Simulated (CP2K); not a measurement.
# CH4FSSi− (SMILES CS[SiH-]F) at AM1

What is the vertical ionisation energy of CH4FSSi− at AM1? 

The results are computed with CP2K 2026.2.

2 further runs of the same task are left out: 1 that didn't finish, 1 set aside as unsound or not needed.

### Step 1. The structure to begin with

CH4FSSi−: 8 atoms, total charge -1, spin state singlet. SMILES: `CS[SiH-]F`. The coordinates come from a GFN2-xTB relaxation. This is one conformer, not always the lowest.

Bond lengths: C1–S2 1.808 Å, S2–Si3 2.249 Å, Si3–F4 1.695 Å, C1–H5 1.091 Å, C1–H6 1.091 Å, C1–H7 1.091 Å, Si3–H8 1.485 Å. Angles: C1–S2–Si3 93.8°, S2–Si3–F4 101.2°, S2–C1–H5 109.4°, S2–C1–H6 109.6°, S2–C1–H7 108.9°, S2–Si3–H8 94.1°, F4–Si3–H8 94.6°, H5–C1–H6 109.1°, H5–C1–H7 109.4°, H6–C1–H7 110.4°.

### Step 2. A single-point energy at AM1

The input, job.inp:

```
&GLOBAL
 PROJECT job
 RUN_TYPE ENERGY
 PRINT_LEVEL MEDIUM
&END

&FORCE_EVAL
 METHOD Quickstep
 &DFT
  CHARGE -1
  &QS
   METHOD AM1
   EPS_DEFAULT 1.0E-10
   &SE
    &COULOMB
     CUTOFF [angstrom] 50
     RC_RANGE [angstrom] 0
    &END
    &EXCHANGE
     CUTOFF [angstrom] 50
     RC_RANGE [angstrom] 0
    &END
   &END
  &END
  &POISSON
   PERIODIC NONE
   POISSON_SOLVER ANALYTIC
  &END
  &SCF
   SCF_GUESS ATOMIC
   EPS_SCF 1.0E-06
   MAX_SCF 100
   ADDED_MOS 2
   &DIAGONALIZATION
    ALGORITHM STANDARD
   &END
   &MIXING
    METHOD DIRECT_P_MIXING
    ALPHA 0.4
   &END
  &END
  &PRINT
   &MOMENTS
    PERIODIC F
    REFERENCE COM
    MAX_MOMENT 1
   &END
   &MO ON
    ENERGIES T
    OCCUPATION_NUMBERS T
    NDIGITS 6
    &EACH
     QS_SCF 0
    &END
    ADD_LAST NUMERIC
   &END
   &HIRSHFELD OFF
   &END
  &END
 &END
 &SUBSYS
  &CELL
   ABC 13.1 14 12.9
   PERIODIC NONE
  &END
  &COORD
   UNIT bohr
   C      1.3963753     1.9808865    -0.8069697
   S      1.0525963     0.1114371     2.0313233
   Si    -2.5464437    -1.7327655     0.7233872
   F     -1.4025925    -4.2311157    -0.9209391
   H      1.8728320     0.7465930    -2.3879146
   H     -0.3773783     2.9496168    -1.2161144
   H      2.9128805     3.3488026    -0.5263265
   H     -2.9082696    -3.1734738     3.1035350
  &END
  &TOPOLOGY
   &CENTER_COORDINATES
   &END
  &END
 &END
&END
```

Started as:

```sh
$ OMP_NUM_THREADS=1 cp2k.psmp -i job.inp -o job.out
```

What it wrote:

```text
CP2K| version string:                                       CP2K version 2026.2
[...]
 GLOBAL| Method name                                                        CP2K
[...]
 GLOBAL| Run type                                                         ENERGY
[...]
                             - Atoms:                                          8
[...]
                             - Spherical basis functions:                     20
[...]
 Number of electrons:                                                         26
[...]
     1 P_Mix/Diag. 0.40E+00    0.0     0.74098977       -30.8139472232 -3.08E+01
[...]
    21 DIIS/Diag.  0.51E-07    0.0     0.00000049       -34.8731131248 -9.52E-13
  *** SCF run converged in    21 steps ***
  Core-core repulsion energy [eV]:                           1350.25444632516951
  Core Hamiltonian energy [eV]:                             -1583.92316323112163
  Two-electron integral energy [eV]:                        -1430.55390121361415
  Electronic energy [eV]:                                   -2299.20011383792871
  Total energy [eV]:                                         -948.94566751275920
  Atomic reference energy [eV]:                               944.27269575028185
  Heat of formation [kcal/mol]:                              -107.76129738362860
[...]
 SE_DIPOLE| Moment [Debye]         -1.95366476      -1.91777818       1.57548781
 SE_DIPOLE| Derivative [a.u.]       0.00000000       0.00000000       0.00000000
 ENERGY| Total FORCE_EVAL ( QS ) energy [hartree]            -34.873113124826276
[...]
```

Run time: 0.91 s. Hardware: 1 thread of Intel Xeon 6975P-C (Granite Rapids), shared host; peak memory 0.18 GiB.

### Step 3. Doublet neutral CH4FSSi at the same level

The input, gas.inp:

```
&FORCE_EVAL
   METHOD QS
   &DFT
      CHARGE 0
      MULTIPLICITY 2
      SPIN_POLARIZED T
      &QS
         METHOD AM1
         EPS_DEFAULT 1.0E-10
         &SE
            &COULOMB
               CUTOFF [angstrom] 50
               RC_RANGE [angstrom] 0
            &END COULOMB
            &EXCHANGE
               CUTOFF [angstrom] 50
               RC_RANGE [angstrom] 0
            &END EXCHANGE
         &END SE
      &END QS
      &POISSON
         PERIODIC NONE
         POISSON_SOLVER ANALYTIC
      &END POISSON
      &SCF
         SCF_GUESS ATOMIC
         EPS_SCF 1.0E-06
         MAX_SCF 100
         &DIAGONALIZATION
            ALGORITHM STANDARD
         &END DIAGONALIZATION
         &MIXING
            METHOD DIRECT_P_MIXING
            ALPHA 0.4
         &END MIXING
      &END SCF
      # extra output
      &PRINT
         &MOMENTS
            PERIODIC F
            REFERENCE COM
            MAX_MOMENT 1
         &END MOMENTS
         &MO ON
            ENERGIES T
            OCCUPATION_NUMBERS T
            NDIGITS 6
            &EACH
               QS_SCF 0
            &END EACH
            ADD_LAST NUMERIC
         &END MO
         &HIRSHFELD OFF
         &END HIRSHFELD
      &END PRINT
   &END DFT
   &SUBSYS
      # box in angstrom
      &CELL
         ABC [angstrom] 13.1 14 12.9
         PERIODIC NONE
      &END CELL
      &COORD
         UNIT bohr
         C      1.3963753     1.9808865    -0.8069697
         S      1.0525963     0.1114371     2.0313233
         Si    -2.5464437    -1.7327655     0.7233872
         F     -1.4025925    -4.2311157    -0.9209391
         H      1.8728320     0.7465930    -2.3879146
         H     -0.3773783     2.9496168    -1.2161144
         H      2.9128805     3.3488026    -0.5263265
         H     -2.9082696    -3.1734738     3.1035350
      &END COORD
      &TOPOLOGY
         &CENTER_COORDINATES
         &END CENTER_COORDINATES
      &END TOPOLOGY
   &END SUBSYS
&END FORCE_EVAL

&GLOBAL
   PROJECT_NAME gas
   RUN_TYPE ENERGY
   PRINT_LEVEL MEDIUM
&END GLOBAL
```

Started as:

```sh
$ OMP_NUM_THREADS=1 cp2k.psmp gas.inp > gas.out
```

What it wrote:

```text
CP2K| version string:                                       CP2K version 2026.2
[...]
 GLOBAL| Method name                                                        CP2K
[...]
 GLOBAL| Run type                                                         ENERGY
[...]
                             - Atoms:                                          8
[...]
                             - Spherical basis functions:                     20
[...]
 Number of electrons:                                                         13
[...]
     1 P_Mix/Diag. 0.40E+00    0.0     0.37234669       -30.5391986359 -3.05E+01
[...]
    29 DIIS/Diag.  0.17E-06    0.0     0.00000074       -34.8038861756  3.85E-12
  *** SCF run converged in    29 steps ***
  Core-core repulsion energy [eV]:                           1350.25444632516951
  Core Hamiltonian energy [eV]:                             -1549.87779714443195
  Two-electron integral energy [eV]:                        -1494.87711121142274
  Electronic energy [eV]:                                   -2297.31635275014287
  Total energy [eV]:                                         -947.06190642497370
  Atomic reference energy [eV]:                               944.27269575028185
  Heat of formation [kcal/mol]:                               -64.32073127309373
[...]
 SE_DIPOLE| Moment [Debye]          2.70693679      -2.07865519       1.75711529
 SE_DIPOLE| Derivative [a.u.]       0.00000000       0.00000000       0.00000000
 ENERGY| Total FORCE_EVAL ( QS ) energy [hartree]            -34.803886175630467
[...]
```

It took 1.1 s on 1 thread of Intel Xeon 6975P-C (Granite Rapids), shared host; peak memory 0.18 GiB.

### Step 4. What came out

Level: AM1.

| quantity | value |
| --- | --- |
| singlet CH4FSSi−: total energy | -34.87311 Eh |
| singlet CH4FSSi−: HOMO energy | -2.17 eV |
| singlet CH4FSSi−: LUMO energy | 4.87 eV |
| singlet CH4FSSi−: HOMO–LUMO gap | 7.04 eV |
| singlet CH4FSSi−: heat of formation | -107.8 kcal/mol |
| doublet neutral CH4FSSi: total energy | -34.80389 Eh |
| doublet neutral CH4FSSi: dipole moment | 3.84 D |
| doublet neutral CH4FSSi: HOMO energy (highest over α and β) | -9.22 eV |
| doublet neutral CH4FSSi: heat of formation | -64.3 kcal/mol |
| vertical detachment energy (to the doublet neutral) | 1.884 eV |

**Reading.** The vertical ionisation energy comes to 1.88 eV (43 kcal/mol).
